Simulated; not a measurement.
# Si63Se defect cell: magnetic states


Program: an electronic-structure code. Level of theory: DFT PBE, scalar-relativistic, plane waves, PAW. These are calculated values, not measurements.

### 1 Starting point

It takes space group P-43m (No. 215, cubic). The conventional cell has a = 10.862 Å, b = 10.862 Å, c = 10.862 Å, α = 90.00°, β = 90.00°, γ = 90.00°. Se (site symmetry -43m) has 4 Si at 2.35 Å as nearest neighbours. Si (site symmetry 3m) has 1 Se at 2.35 Å and 3 Si at 2.35 Å as nearest neighbours. Around Si (site symmetry m) lie 4 Si at 2.35 Å. Si (site symmetry -42m) is surrounded by 4 Si at 2.35 Å. Around Si (site symmetry 3m) lie 4 Si at 2.35 Å. Only part of the 10 independent sites is listed.

Coordinates:

```cif
data_structure
_symmetry_space_group_name_H-M 'P 1'
_symmetry_Int_Tables_number 1
_cell_length_a 10.8620
_cell_length_b 10.8620
_cell_length_c 10.8620
_cell_angle_alpha 90.000
_cell_angle_beta 90.000
_cell_angle_gamma 90.000
_cell_volume 1281.53
loop_
_atom_site_label
_atom_site_type_symbol
_atom_site_fract_x
_atom_site_fract_y
_atom_site_fract_z
_atom_site_occupancy
Se1 Se 0.00000 0.00000 0.00000 1
Si1 Si 0.12500 0.12500 0.12500 1
Si2 Si 0.12500 0.87500 0.87500 1
Si3 Si 0.87500 0.12500 0.87500 1
Si4 Si 0.87500 0.87500 0.12500 1
Si5 Si 0.00000 0.25000 0.25000 1
Si6 Si 0.00000 0.25000 0.75000 1
Si7 Si 0.00000 0.75000 0.25000 1
Si8 Si 0.00000 0.75000 0.75000 1
Si9 Si 0.25000 0.00000 0.25000 1
Si10 Si 0.25000 0.00000 0.75000 1
Si11 Si 0.75000 0.00000 0.25000 1
Si12 Si 0.75000 0.00000 0.75000 1
Si13 Si 0.25000 0.25000 0.00000 1
Si14 Si 0.25000 0.75000 0.00000 1
Si15 Si 0.75000 0.25000 0.00000 1
Si16 Si 0.75000 0.75000 0.00000 1
Si17 Si 0.12500 0.12500 0.62500 1
Si18 Si 0.12500 0.62500 0.12500 1
Si19 Si 0.62500 0.12500 0.12500 1
Si20 Si 0.12500 0.37500 0.87500 1
Si21 Si 0.12500 0.87500 0.37500 1
Si22 Si 0.62500 0.87500 0.87500 1
Si23 Si 0.37500 0.12500 0.87500 1
Si24 Si 0.87500 0.12500 0.37500 1
Si25 Si 0.87500 0.62500 0.87500 1
Si26 Si 0.37500 0.87500 0.12500 1
Si27 Si 0.87500 0.37500 0.12500 1
Si28 Si 0.87500 0.87500 0.62500 1
Si29 Si 0.00000 0.00000 0.50000 1
Si30 Si 0.00000 0.50000 0.00000 1
Si31 Si 0.50000 0.00000 0.00000 1
Si32 Si 0.12500 0.62500 0.62500 1
Si33 Si 0.62500 0.12500 0.62500 1
Si34 Si 0.62500 0.62500 0.12500 1
Si35 Si 0.12500 0.37500 0.37500 1
Si36 Si 0.62500 0.37500 0.87500 1
Si37 Si 0.62500 0.87500 0.37500 1
Si38 Si 0.37500 0.12500 0.37500 1
Si39 Si 0.37500 0.62500 0.87500 1
Si40 Si 0.87500 0.62500 0.37500 1
Si41 Si 0.37500 0.37500 0.12500 1
Si42 Si 0.37500 0.87500 0.62500 1
Si43 Si 0.87500 0.37500 0.62500 1
Si44 Si 0.50000 0.25000 0.25000 1
Si45 Si 0.50000 0.25000 0.75000 1
Si46 Si 0.50000 0.75000 0.25000 1
Si47 Si 0.50000 0.75000 0.75000 1
Si48 Si 0.25000 0.50000 0.25000 1
Si49 Si 0.25000 0.50000 0.75000 1
Si50 Si 0.75000 0.50000 0.25000 1
Si51 Si 0.75000 0.50000 0.75000 1
Si52 Si 0.25000 0.25000 0.50000 1
Si53 Si 0.25000 0.75000 0.50000 1
Si54 Si 0.75000 0.25000 0.50000 1
Si55 Si 0.75000 0.75000 0.50000 1
Si56 Si 0.62500 0.62500 0.62500 1
Si57 Si 0.62500 0.37500 0.37500 1
Si58 Si 0.37500 0.62500 0.37500 1
Si59 Si 0.37500 0.37500 0.62500 1
Si60 Si 0.00000 0.50000 0.50000 1
Si61 Si 0.50000 0.00000 0.50000 1
Si62 Si 0.50000 0.50000 0.00000 1
Si63 Si 0.50000 0.50000 0.50000 1
```

### 2 Relaxing the atoms: Si63Se defect cell, no spin

File input.yaml:

```yaml
crystal:
  lattice:
    - [10.862, 0.0, 0.0]
    - [0.0, 10.862, 0.0]
    - [0.0, 0.0, 10.862]
  atoms:
    - { symbol: Se, position: [0.0, 0.0, 0.0] }
    - { symbol: Si, position: [0.125, 0.125, 0.125] }
    - { symbol: Si, position: [0.125, 0.875, 0.875] }
    - { symbol: Si, position: [0.875, 0.125, 0.875] }
    - { symbol: Si, position: [0.875, 0.875, 0.125] }
    - { symbol: Si, position: [0.0, 0.25, 0.25] }
    - { symbol: Si, position: [0.0, 0.25, 0.75] }
    - { symbol: Si, position: [0.0, 0.75, 0.25] }
    - { symbol: Si, position: [0.0, 0.75, 0.75] }
    - { symbol: Si, position: [0.25, 0.0, 0.25] }
    - { symbol: Si, position: [0.25, 0.0, 0.75] }
    - { symbol: Si, position: [0.75, 0.0, 0.25] }
    - { symbol: Si, position: [0.75, 0.0, 0.75] }
    - { symbol: Si, position: [0.25, 0.25, 0.0] }
    - { symbol: Si, position: [0.25, 0.75, 0.0] }
    - { symbol: Si, position: [0.75, 0.25, 0.0] }
    - { symbol: Si, position: [0.75, 0.75, 0.0] }
    - { symbol: Si, position: [0.125, 0.125, 0.625] }
    - { symbol: Si, position: [0.125, 0.625, 0.125] }
    - { symbol: Si, position: [0.625, 0.125, 0.125] }
    - { symbol: Si, position: [0.125, 0.375, 0.875] }
    - { symbol: Si, position: [0.125, 0.875, 0.375] }
    - { symbol: Si, position: [0.625, 0.875, 0.875] }
    - { symbol: Si, position: [0.375, 0.125, 0.875] }
    - { symbol: Si, position: [0.875, 0.125, 0.375] }
    - { symbol: Si, position: [0.875, 0.625, 0.875] }
    - { symbol: Si, position: [0.375, 0.875, 0.125] }
    - { symbol: Si, position: [0.875, 0.375, 0.125] }
    - { symbol: Si, position: [0.875, 0.875, 0.625] }
    - { symbol: Si, position: [0.0, 0.0, 0.5] }
    - { symbol: Si, position: [0.0, 0.5, 0.0] }
    - { symbol: Si, position: [0.5, 0.0, 0.0] }
    - { symbol: Si, position: [0.125, 0.625, 0.625] }
    - { symbol: Si, position: [0.625, 0.125, 0.625] }
    - { symbol: Si, position: [0.625, 0.625, 0.125] }
    - { symbol: Si, position: [0.125, 0.375, 0.375] }
    - { symbol: Si, position: [0.625, 0.375, 0.875] }
    - { symbol: Si, position: [0.625, 0.875, 0.375] }
    - { symbol: Si, position: [0.375, 0.125, 0.375] }
    - { symbol: Si, position: [0.375, 0.625, 0.875] }
    - { symbol: Si, position: [0.875, 0.625, 0.375] }
    - { symbol: Si, position: [0.375, 0.375, 0.125] }
    - { symbol: Si, position: [0.375, 0.875, 0.625] }
    - { symbol: Si, position: [0.875, 0.375, 0.625] }
    - { symbol: Si, position: [0.5, 0.25, 0.25] }
    - { symbol: Si, position: [0.5, 0.25, 0.75] }
    - { symbol: Si, position: [0.5, 0.75, 0.25] }
    - { symbol: Si, position: [0.5, 0.75, 0.75] }
    - { symbol: Si, position: [0.25, 0.5, 0.25] }
    - { symbol: Si, position: [0.25, 0.5, 0.75] }
    - { symbol: Si, position: [0.75, 0.5, 0.25] }
    - { symbol: Si, position: [0.75, 0.5, 0.75] }
    - { symbol: Si, position: [0.25, 0.25, 0.5] }
    - { symbol: Si, position: [0.25, 0.75, 0.5] }
    - { symbol: Si, position: [0.75, 0.25, 0.5] }
    - { symbol: Si, position: [0.75, 0.75, 0.5] }
    - { symbol: Si, position: [0.625, 0.625, 0.625] }
    - { symbol: Si, position: [0.625, 0.375, 0.375] }
    - { symbol: Si, position: [0.375, 0.625, 0.375] }
    - { symbol: Si, position: [0.375, 0.375, 0.625] }
    - { symbol: Si, position: [0.0, 0.5, 0.5] }
    - { symbol: Si, position: [0.5, 0.0, 0.5] }
    - { symbol: Si, position: [0.5, 0.5, 0.0] }
    - { symbol: Si, position: [0.5, 0.5, 0.5] }
scf:
  occupations: { method: fixed }
output:
  forces: true
  stress: false
  eigenvalues: true
  efg: {}
kpoints:
  mp_grid: { grid: [2, 2, 2], shift: [0.5, 0.5, 0.5] }
hamiltonian:
  xc: pbe
relax:
  f_tol: 0.01
  max_steps: 60
```

The run is started by

```console
dft run input.yaml --threads 8 --pin off --max-ram 16384MiB --backend cpu --events-out ev --progress --plain --runs-dir out
```

Log (excerpt; [...] marks lines left out):

```text
Warning: RAYON_NUM_THREADS=8 ignored (pool sized by the plan → 8); use --threads N
[...]
Pseudopotentials: kind: paw
Pseudopotential: Se, paw, valence charge 16, recommended cutoff 420 eV (normal), Se.paw
Pseudopotential: Si, paw, valence charge 4, recommended cutoff 420 eV (normal), Si.paw
Functional definition: PBE
[...]
Crystal: 64 atoms, lattice volume = 1281.532 Å³
Basis set: ecut = 420 eV, 25173 PW (Γ), exchange–correlation on 150×150×150 points (8 copies of the dense FFT grid, shifted against one another)
Bands: 198, of which v1, the nominal top of the filled ones, is band 134 counted from 1 (133 counted from 0)
Symmetry: 24 space group operations
Space group: P-43m (ITA 215), of the structure as read, at distance tolerance 1.1e-4 Å
k-points: 1 of 8 (time reversal used)
[...]
SCF iter   1: F=—  HF=-45522.996834 eV  |F-HF|=—  |Δ(HF+E_count)|=         —  Δρ=2.30e-3  dr2=2.00e-1  ethr=1.77e-3  ⟨swp⟩=5.0  Hψ=725  notcnv=0  defer=62
[...]
relax step   1: F+E_penalty+E_count = -45522.96783989 eV  Δ(F+E_penalty+E_count) = +0.000e0 eV  max|allowed force component| = 1.108e0 eV/Å  Δτ_max = 0.0000 Å  (7 SCF iters, dr2 threshold 2.50e-6 eV, accepted)
[...]
relax step   3: F+E_penalty+E_count = -45523.61940473 eV  Δ(F+E_penalty+E_count) = -6.500e-2 eV  max|allowed force component| = 2.116e-2 eV/Å  Δτ_max = 0.0556 Å  (5 SCF iters, dr2 threshold 6.07e-6 eV, accepted)
[...]
    - { symbol: Si, position: [0.4996031110954663, 0.25014659605639905, 0.25014659605639905] }
    - { symbol: Si, position: [0.5003968889045338, 0.25014659605639905, 0.7498534039436011] }
    - { symbol: Si, position: [0.5003968889045338, 0.7498534039436011, 0.25014659605639905] }
    - { symbol: Si, position: [0.4996031110954663, 0.7498534039436011, 0.7498534039436011] }
    - { symbol: Si, position: [0.25014659605639905, 0.4996031110954663, 0.25014659605639905] }
    - { symbol: Si, position: [0.25014659605639905, 0.5003968889045338, 0.7498534039436011] }
    - { symbol: Si, position: [0.7498534039436011, 0.5003968889045338, 0.25014659605639905] }
    - { symbol: Si, position: [0.7498534039436011, 0.4996031110954663, 0.7498534039436011] }
    - { symbol: Si, position: [0.25014659605639905, 0.25014659605639905, 0.4996031110954663] }
    - { symbol: Si, position: [0.25014659605639905, 0.7498534039436011, 0.5003968889045338] }
    - { symbol: Si, position: [0.7498534039436011, 0.25014659605639905, 0.5003968889045338] }
    - { symbol: Si, position: [0.7498534039436011, 0.7498534039436011, 0.4996031110954663] }
    - { symbol: Si, position: [0.6250759111640407, 0.6250759111640407, 0.6250759111640407] }
    - { symbol: Si, position: [0.6250759111640407, 0.3749240888359594, 0.3749240888359594] }
    - { symbol: Si, position: [0.3749240888359594, 0.6250759111640407, 0.3749240888359594] }
    - { symbol: Si, position: [0.3749240888359594, 0.3749240888359594, 0.6250759111640407] }
    - { symbol: Si, position: [4.491723233460438e-20, 0.5, 0.5] }
    - { symbol: Si, position: [0.5, -4.4917232334604797e-20, 0.5] }
    - { symbol: Si, position: [0.5, 0.5, 3.7431026945503456e-21] }
    - { symbol: Si, position: [0.5, 0.5, 0.5] }
```

Wall time 22 s (8 threads of Intel Xeon 6975P-C (Granite Rapids), shared host); peak memory 1.7 GiB.

The steps of the relaxation:

```csv
step,E - E(step 1) (eV/cell),largest force component (eV/Å)
1,0.0000,1.1084
2,-0.5866,0.3115
3,-0.6516,0.0212
4,-0.6524,0.0041
```

Step 1 is the start.

### 3 Relaxing the atoms: total moment held at 1 μB, charge +1

It takes the final geometry of step 2: starting moments are set anew.

File input.yaml:

```yaml
crystal:
  lattice:
    - [10.862, 0.0, 0.0]
    - [0.0, 10.862, 0.0]
    - [0.0, 0.0, 10.862]
  atoms:
    - { symbol: Se, position: [0.0, 0.0, 0.0], spin: 1.0 }
    - { symbol: Si, position: [0.1348947565, 0.1348947565, 0.1348947565] }
    - { symbol: Si, position: [0.1348947565, 0.8651052435, 0.8651052435] }
    - { symbol: Si, position: [0.8651052435, 0.1348947565, 0.8651052435] }
    - { symbol: Si, position: [0.8651052435, 0.8651052435, 0.1348947565] }
    - { symbol: Si, position: [-0.0016100087, 0.2514922774, 0.2514922774] }
    - { symbol: Si, position: [0.0016100087, 0.2514922774, 0.7485077226] }
    - { symbol: Si, position: [0.0016100087, 0.7485077226, 0.2514922774] }
    - { symbol: Si, position: [-0.0016100087, 0.7485077226, 0.7485077226] }
    - { symbol: Si, position: [0.2514922774, -0.0016100087, 0.2514922774] }
    - { symbol: Si, position: [0.2514922774, 0.0016100087, 0.7485077226] }
    - { symbol: Si, position: [0.7485077226, 0.0016100087, 0.2514922774] }
    - { symbol: Si, position: [0.7485077226, -0.0016100087, 0.7485077226] }
    - { symbol: Si, position: [0.2514922774, 0.2514922774, -0.0016100087] }
    - { symbol: Si, position: [0.2514922774, 0.7485077226, 0.0016100087] }
    - { symbol: Si, position: [0.7485077226, 0.2514922774, 0.0016100087] }
    - { symbol: Si, position: [0.7485077226, 0.7485077226, -0.0016100087] }
    - { symbol: Si, position: [0.1253464477, 0.1253464477, 0.6244089424] }
    - { symbol: Si, position: [0.1253464477, 0.6244089424, 0.1253464477] }
    - { symbol: Si, position: [0.6244089424, 0.1253464477, 0.1253464477] }
    - { symbol: Si, position: [0.1253464477, 0.3755910576, 0.8746535523] }
    - { symbol: Si, position: [0.1253464477, 0.8746535523, 0.3755910576] }
    - { symbol: Si, position: [0.6244089424, 0.8746535523, 0.8746535523] }
    - { symbol: Si, position: [0.3755910576, 0.1253464477, 0.8746535523] }
    - { symbol: Si, position: [0.8746535523, 0.1253464477, 0.3755910576] }
    - { symbol: Si, position: [0.8746535523, 0.6244089424, 0.8746535523] }
    - { symbol: Si, position: [0.3755910576, 0.8746535523, 0.1253464477] }
    - { symbol: Si, position: [0.8746535523, 0.3755910576, 0.1253464477] }
    - { symbol: Si, position: [0.8746535523, 0.8746535523, 0.6244089424] }
    - { symbol: Si, position: [0.0, 0.0, 0.5] }
    - { symbol: Si, position: [0.0, 0.5, 0.0] }
    - { symbol: Si, position: [0.5, 0.0, 0.0] }
    - { symbol: Si, position: [0.1251280835, 0.6248731419, 0.6248731419] }
    - { symbol: Si, position: [0.6248731419, 0.1251280835, 0.6248731419] }
    - { symbol: Si, position: [0.6248731419, 0.6248731419, 0.1251280835] }
    - { symbol: Si, position: [0.1251280835, 0.3751268581, 0.3751268581] }
    - { symbol: Si, position: [0.6248731419, 0.3751268581, 0.8748719165] }
    - { symbol: Si, position: [0.6248731419, 0.8748719165, 0.3751268581] }
    - { symbol: Si, position: [0.3751268581, 0.1251280835, 0.3751268581] }
    - { symbol: Si, position: [0.3751268581, 0.6248731419, 0.8748719165] }
    - { symbol: Si, position: [0.8748719165, 0.6248731419, 0.3751268581] }
    - { symbol: Si, position: [0.3751268581, 0.3751268581, 0.1251280835] }
    - { symbol: Si, position: [0.3751268581, 0.8748719165, 0.6248731419] }
    - { symbol: Si, position: [0.8748719165, 0.3751268581, 0.6248731419] }
    - { symbol: Si, position: [0.4996031111, 0.2501465961, 0.2501465961] }
    - { symbol: Si, position: [0.5003968889, 0.2501465961, 0.7498534039] }
    - { symbol: Si, position: [0.5003968889, 0.7498534039, 0.2501465961] }
    - { symbol: Si, position: [0.4996031111, 0.7498534039, 0.7498534039] }
    - { symbol: Si, position: [0.2501465961, 0.4996031111, 0.2501465961] }
    - { symbol: Si, position: [0.2501465961, 0.5003968889, 0.7498534039] }
    - { symbol: Si, position: [0.7498534039, 0.5003968889, 0.2501465961] }
    - { symbol: Si, position: [0.7498534039, 0.4996031111, 0.7498534039] }
    - { symbol: Si, position: [0.2501465961, 0.2501465961, 0.4996031111] }
    - { symbol: Si, position: [0.2501465961, 0.7498534039, 0.5003968889] }
    - { symbol: Si, position: [0.7498534039, 0.2501465961, 0.5003968889] }
    - { symbol: Si, position: [0.7498534039, 0.7498534039, 0.4996031111] }
    - { symbol: Si, position: [0.6250759112, 0.6250759112, 0.6250759112] }
    - { symbol: Si, position: [0.6250759112, 0.3749240888, 0.3749240888] }
    - { symbol: Si, position: [0.3749240888, 0.6250759112, 0.3749240888] }
    - { symbol: Si, position: [0.3749240888, 0.3749240888, 0.6250759112] }
    - { symbol: Si, position: [0.0, 0.5, 0.5] }
    - { symbol: Si, position: [0.5, 0.0, 0.5] }
    - { symbol: Si, position: [0.5, 0.5, 0.0] }
    - { symbol: Si, position: [0.5, 0.5, 0.5] }
magnetization:
  spin_polarized: true
  initial_magnetization: 1
  spin_locking: { lock_magnetization: hard }
total_charge: 1
scf:
  occupations: { method: fixed }
output:
  forces: true
  stress: false
  eigenvalues: true
  efg: {}
  charged_corrections: { epsilon: 11.7 }
kpoints:
  mp_grid: { grid: [2, 2, 2], shift: [0.5, 0.5, 0.5] }
hamiltonian:
  xc: pbe
relax:
  f_tol: 0.01
  max_steps: 60
```

The run is started by

```console
dft run input.yaml --threads 8 --pin off --max-ram 16384MiB --backend cpu --events-out ev --progress --plain --runs-dir out
```

Log (excerpt; [...] marks lines left out):

```text
Warning: RAYON_NUM_THREADS=8 ignored (pool sized by the plan → 8); use --threads N
[...]
[... 4 set-up lines as earlier in the session ...]
[...]
Crystal: 64 atoms, lattice volume = 1281.532 Å³
Basis set: ecut = 420 eV, 25173 PW (Γ), exchange–correlation on 150×150×150 points (8 copies of the dense FFT grid, shifted against one another)
Bands: 198, of which v1, the nominal top of the filled ones, is band 134 counted from 1 (133 counted from 0)
[... 2 set-up lines as earlier in the session ...]
Magnetic group: BNS 215.70 (UNI 1572), of the structure as read, at distance tolerance 1.1e-4 Å
k-points: 1 of 8 (time reversal used)
[...]
    - { symbol: Si, position: [0.749703877997217, 0.49981680970647224, 0.749703877997217] }
    - { symbol: Si, position: [0.25029612200278306, 0.25029612200278306, 0.49981680970647224] }
    - { symbol: Si, position: [0.25029612200278306, 0.749703877997217, 0.5001831902935279] }
    - { symbol: Si, position: [0.749703877997217, 0.25029612200278306, 0.5001831902935279] }
    - { symbol: Si, position: [0.749703877997217, 0.749703877997217, 0.49981680970647224] }
    - { symbol: Si, position: [0.6249087494995752, 0.6249087494995752, 0.6249087494995752] }
    - { symbol: Si, position: [0.6249087494995752, 0.3750912505004248, 0.3750912505004248] }
    - { symbol: Si, position: [0.3750912505004248, 0.6249087494995752, 0.3750912505004248] }
    - { symbol: Si, position: [0.3750912505004248, 0.3750912505004248, 0.6249087494995752] }
    - { symbol: Si, position: [1.6220111676385095e-20, 0.5, 0.5] }
    - { symbol: Si, position: [0.5, 8.577943675011324e-21, 0.5] }
    - { symbol: Si, position: [0.5, 0.5, 4.990803592733859e-21] }
    - { symbol: Si, position: [0.5, 0.5, 0.5] }
```

Wall time 26 s (8 threads of Intel Xeon 6975P-C (Granite Rapids), shared host); peak memory 2.9 GiB.

Relaxation path:

```csv
step,E - E(step 1) (eV/cell),largest force component (eV/Å)
1,0.0000,0.1165
2,-0.0146,0.0197
3,-0.0152,0.0015
```

Step 1 is the start.

[end of part 1 of 2]
